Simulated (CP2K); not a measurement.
**C2H6AlN (SMILES CC#[N+][AlH3-]) at B3LYP/6-31G(d) (spherical functions)**

What is the energy change on altering one bond length of C2H6AlN at B3LYP/6-31G* (spherical functions)? 

The calculation is run with CP2K 2026.2.

6 further runs of the same task are left out: 2 that didn't finish, 4 set aside as unsound or not needed.

## (1) The structure to begin with

C2H6AlN: 10 atoms, total charge 0, spin state singlet. SMILES: `CC#[N+][AlH3-]`. The coordinates come from a PBE0-D4/def2-TZVP relaxation.

Bond lengths: C1–C2 1.442 Å, C2–N3 1.143 Å, N3–Al4 2.024 Å, C1–H5 1.091 Å, C1–H6 1.091 Å, C1–H7 1.091 Å, Al4–H8 1.600 Å, Al4–H9 1.600 Å, Al4–H10 1.600 Å. Some angles: C1–C2–N3 180.0°, C2–N3–Al4 179.8°, C2–C1–H5 109.6°, C2–C1–H6 109.7°, C2–C1–H7 109.6°, N3–Al4–H8 99.2°, N3–Al4–H9 99.2°, N3–Al4–H10 99.2°, H5–C1–H6 109.3°, H5–C1–H7 109.3°.

## (2) The energy at B3LYP/6-31G(d) (spherical functions)

The input, run.inp:

```
&GLOBAL
  PROJECT run
  RUN_TYPE ENERGY
  PRINT_LEVEL MEDIUM
&END

&FORCE_EVAL
  METHOD QUICKSTEP
  &DFT
    BASIS_SET_FILE_NAME ./6_31gs.basis
    POTENTIAL_FILE_NAME POTENTIAL
    CHARGE 0
    MULTIPLICITY 1
    &QS
      METHOD GAPW
      EPS_DEFAULT 1.0E-10
    &END
    &MGRID
      CUTOFF 280
      REL_CUTOFF 50
      NGRIDS 4
    &END
    &POISSON
      PERIODIC NONE
      POISSON_SOLVER MULTIPOLE
    &END
    &SCF
      SCF_GUESS ATOMIC
      EPS_SCF 1.0E-07
      MAX_SCF 150
      ADDED_MOS 5
      &DIAGONALIZATION
        ALGORITHM STANDARD
      &END
      &MIXING
        METHOD DIRECT_P_MIXING
        ALPHA 0.4
      &END
    &END
    &XC
      &XC_FUNCTIONAL
        &HYB_GGA_XC_B3LYP
        &END
      &END
      &HF
        FRACTION 0.2
        &SCREENING
          EPS_SCHWARZ 1.0E-10
          SCREEN_ON_INITIAL_P F
        &END
        &INTERACTION_POTENTIAL
          POTENTIAL_TYPE COULOMB
        &END
        &MEMORY
          MAX_MEMORY 1050
        &END
      &END
    &END
    &PRINT
      &MOMENTS
        PERIODIC F
        REFERENCE COM
        MAX_MOMENT 1
      &END
      &MO ON
        ENERGIES T
        OCCUPATION_NUMBERS T
        NDIGITS 6
        &EACH
          QS_SCF 0
        &END
        ADD_LAST NUMERIC
      &END
      &LOWDIN ON
      &END
      &HIRSHFELD OFF
      &END
    &END
  &END
  &SUBSYS
    &CELL
      ABC [angstrom] 11.4 12.2 11.6
      PERIODIC NONE
    &END
    &COORD
      UNIT bohr
      C     -1.8887813     2.9183041    -2.2990408
      C     -0.6510106     1.0081689    -0.8019998
      N      0.3312690    -0.5058797     0.3855041
      Al     2.0779428    -3.1790863     2.4904701
      H     -2.8325105     4.2679465    -1.0582466
      H     -3.2850999     2.0354240    -3.5332209
      H     -0.4934075     3.9098434    -3.4487502
      H      1.0168616    -5.6523598     1.1122928
      H      0.9278555    -2.4889583     5.2005263
      H      4.9535391    -2.4099677     1.9581342
    &END
    &TOPOLOGY
      &CENTER_COORDINATES
      &END
    &END
    &KIND C
      BASIS_SET 6-31Gs
      POTENTIAL ALL
      LEBEDEV_GRID 194
      RADIAL_GRID 100
    &END
    &KIND N
      BASIS_SET 6-31Gs
      POTENTIAL ALL
      LEBEDEV_GRID 194
      RADIAL_GRID 100
    &END
    &KIND Al
      BASIS_SET 6-31Gs
      POTENTIAL ALL
      LEBEDEV_GRID 194
      RADIAL_GRID 100
    &END
    &KIND H
      BASIS_SET 6-31Gs
      POTENTIAL ALL
      LEBEDEV_GRID 194
      RADIAL_GRID 100
    &END
  &END
&END
```

Command:

```sh
$ OMP_NUM_THREADS=1 cp2k.psmp -i run.inp > run.out 2>&1
```

The log of the run:

```text
CP2K| version string:                                       CP2K version 2026.2
[...]
 GLOBAL| Method name                                                        CP2K
[...]
 GLOBAL| Run type                                                         ENERGY
[...]
 DFT| Spin restricted Kohn-Sham (RKS) calculation                            RKS
 DFT| Multiplicity                                                             1
[...]
 DFT| Charge                                                                   0
[...]
 FUNCTIONAL| HYB_GGA_XC_B3LYP:
[...]
 QS| Method:                                                                GAPW
[...]
 QS| Density cutoff [a.u.]:                                                140.0
[...]
 QS| Relative density cutoff [a.u.]:                                        25.0
[...]
                             - Atoms:                                         10
[...]
                             - Spherical basis functions:                     72
[...]
 Number of electrons:                                                         38
[...]
     1 P_Mix/Diag. 0.40E+00   15.8     0.58127071      -377.4583942095 -3.77E+02
[...]
    15 DIIS/Diag.  0.55E-07    7.2     0.00000002      -376.9883524964 -1.14E-13
  *** SCF run converged in    15 steps ***
[...]
  Overlap energy of the core charge distribution:               0.00003918134563
  Self energy of the core charge distribution:               -220.43017997847090
  Core Hamiltonian energy:                                   -152.06941028096145
  Hartree energy:                                              71.76370868448222
  Exchange-correlation energy:                                -10.72920607645163
  Hartree-Fock Exchange energy:                                -7.43632094573053
[...]
                     Mulliken Population Analysis
 #  Atom  Element  Kind  Atomic population                           Net charge
       1     C        1          6.519136                             -0.519136
       2     C        1          5.674784                              0.325216
       3     N        2          7.265986                             -0.265986
       4     Al       3         12.799596                              0.200404
       5     H        4          0.765158                              0.234842
       6     H        4          0.765347                              0.234653
       7     H        4          0.765263                              0.234737
       8     H        4          1.148713                             -0.148713
       9     H        4          1.148195                             -0.148195
      10     H        4          1.147822                             -0.147822
 # Total charge                             38.000000                  0.000000
[...]
  Dipole moment [Debye]
    X= -0.3784278E+01 Y=  0.5809255E+01 Z= -0.4567887E+01  Total=      8.3026378
 ENERGY| Total FORCE_EVAL ( QS ) energy [hartree]           -376.988352496449863
[...]
```

Run time: 2.2 min. Hardware: 1 thread of Intel Xeon at 2.50GHz (Skylake/Cascade Lake), shared host; peak memory 0.88 GiB.

## (3) The distorted shape at the same level

The input, qs.inp:

```
&GLOBAL
  PROJECT qs
  RUN_TYPE ENERGY
  PRINT_LEVEL MEDIUM
&END GLOBAL
&FORCE_EVAL
  METHOD QS
  &DFT
    BASIS_SET_FILE_NAME ./6_31gs.basis
    POTENTIAL_FILE_NAME POTENTIAL
    &QS
      METHOD GAPW
      EPS_DEFAULT 1.0E-10
    &END QS
    &MGRID
      CUTOFF 280
      REL_CUTOFF 50
      NGRIDS 4
    &END MGRID
    &POISSON
      PERIODIC NONE
      POISSON_SOLVER MULTIPOLE
    &END POISSON
    &SCF
      SCF_GUESS ATOMIC
      EPS_SCF 1.0E-07
      MAX_SCF 100
      ADDED_MOS 5
      &DIAGONALIZATION
        ALGORITHM STANDARD
      &END DIAGONALIZATION
      &MIXING
        METHOD DIRECT_P_MIXING
        ALPHA 0.4
      &END MIXING
    &END SCF
    &XC
      &XC_FUNCTIONAL
        &HYB_GGA_XC_B3LYP
        &END HYB_GGA_XC_B3LYP
      &END XC_FUNCTIONAL
      &HF
        FRACTION 0.2
        &SCREENING
          EPS_SCHWARZ 1.0E-10
        &END SCREENING
        &MEMORY
          MAX_MEMORY 1050
        &END MEMORY
      &END HF
    &END XC
    &PRINT
      &MOMENTS
        PERIODIC F
        REFERENCE COM
        MAX_MOMENT 1
      &END MOMENTS
      &MO ON
        ENERGIES T
        OCCUPATION_NUMBERS T
        NDIGITS 6
        &EACH
          QS_SCF 0
        &END EACH
        ADD_LAST NUMERIC
      &END MO
      &LOWDIN ON
      &END LOWDIN
      &HIRSHFELD OFF
      &END HIRSHFELD
    &END PRINT
  &END DFT
  &SUBSYS
    &CELL
      ABC 11.4 12.2 11.7
      PERIODIC NONE
    &END CELL
    &COORD
      C     -1.110281     1.465580    -1.125322
      C     -0.455281     0.454780    -0.333122
      N      0.064519    -0.346420     0.295278
      Al     0.988819    -1.761020     1.409178
      H     -1.609681     2.179780    -0.468722
      H     -1.849181     0.998380    -1.778422
      H     -0.261100     2.069000    -1.825000
      H      0.427319    -3.069820     0.679878
      H      0.380219    -1.395820     2.843278
      H      2.510519    -1.354020     1.127478
    &END COORD
    &TOPOLOGY
      &CENTER_COORDINATES
      &END CENTER_COORDINATES
    &END TOPOLOGY
    &KIND C
      BASIS_SET 6-31Gs
      POTENTIAL ALL
      LEBEDEV_GRID 194
      RADIAL_GRID 100
    &END KIND
    &KIND N
      BASIS_SET 6-31Gs
      POTENTIAL ALL
      LEBEDEV_GRID 194
      RADIAL_GRID 100
    &END KIND
    &KIND Al
      BASIS_SET 6-31Gs
      POTENTIAL ALL
      LEBEDEV_GRID 194
      RADIAL_GRID 100
    &END KIND
    &KIND H
      BASIS_SET 6-31Gs
      POTENTIAL ALL
      LEBEDEV_GRID 194
      RADIAL_GRID 100
    &END KIND
  &END SUBSYS
&END FORCE_EVAL
```

Command:

```sh
$ OMP_NUM_THREADS=1 cp2k.psmp -i qs.inp -o qs.out
```

The log of the run, shortened:

```text
CP2K| version string:                                       CP2K version 2026.2
[...]
 GLOBAL| Method name                                                        CP2K
[...]
 GLOBAL| Run type                                                         ENERGY
[...]
 DFT| Spin restricted Kohn-Sham (RKS) calculation                            RKS
 DFT| Multiplicity                                                             1
[...]
 DFT| Charge                                                                   0
[...]
 FUNCTIONAL| HYB_GGA_XC_B3LYP:
[...]
 QS| Method:                                                                GAPW
[...]
 QS| Density cutoff [a.u.]:                                                140.0
[...]
 QS| Relative density cutoff [a.u.]:                                        25.0
[...]
                             - Atoms:                                         10
[...]
                             - Spherical basis functions:                     72
[...]
 Number of electrons:                                                         38
[...]
     1 P_Mix/Diag. 0.40E+00   16.1     0.57645377      -377.3930006169 -3.77E+02
[...]
    16 DIIS/Diag.  0.14E-06    9.6     0.00000007      -376.9766108293  1.71E-13
  *** SCF run converged in    16 steps ***
[...]
  Overlap energy of the core charge distribution:               0.00003833963696
  Self energy of the core charge distribution:               -220.43017997847090
  Core Hamiltonian energy:                                   -152.20494049105591
  Hartree energy:                                              71.87527397292031
  Exchange-correlation energy:                                -10.69085091304931
  Hartree-Fock Exchange energy:                                -7.42501029703319
[...]
                     Mulliken Population Analysis
 #  Atom  Element  Kind  Atomic population                           Net charge
       1     C        1          6.519353                             -0.519353
       2     C        1          5.655356                              0.344644
       3     N        2          7.265645                             -0.265645
       4     Al       3         12.799259                              0.200741
[...]
  Dipole moment [Debye]
    X= -0.3772156E+01 Y=  0.5803029E+01 Z= -0.4563042E+01  Total=      8.2900942
 ENERGY| Total FORCE_EVAL ( QS ) energy [hartree]           -376.976610829302615
[...]
```

It took 2.4 min on 1 thread of Intel Xeon at 2.50GHz (Skylake/Cascade Lake), shared host; peak memory 0.88 GiB.

## (4) Summary of results

At B3LYP/6-31G* (spherical functions):

| quantity | value |
| --- | --- |
| first shape: total energy | -376.98835 Eh |
| first shape: dipole moment | 8.30 D |
| first shape: HOMO energy | -6.90 eV |
| first shape: LUMO energy | -0.80 eV |
| first shape: HOMO–LUMO gap | 6.09 eV |
| distorted shape: total energy | -376.97661 Eh |
| distorted shape: dipole moment | 8.29 D |
| distorted shape: HOMO energy | -6.90 eV |
| distorted shape: LUMO energy | -1.10 eV |
| distorted shape: HOMO–LUMO gap | 5.80 eV |
| energy change with the C1–H7 bond stretched from 1.091 to 1.255 Å | 0.320 eV |

With the C1–H7 bond stretched from 1.091 to 1.255 Å the energy rises by 0.32 eV (7.4 kcal/mol). The first shape isn't relaxed at this level, so the change isn't measured from a minimum.
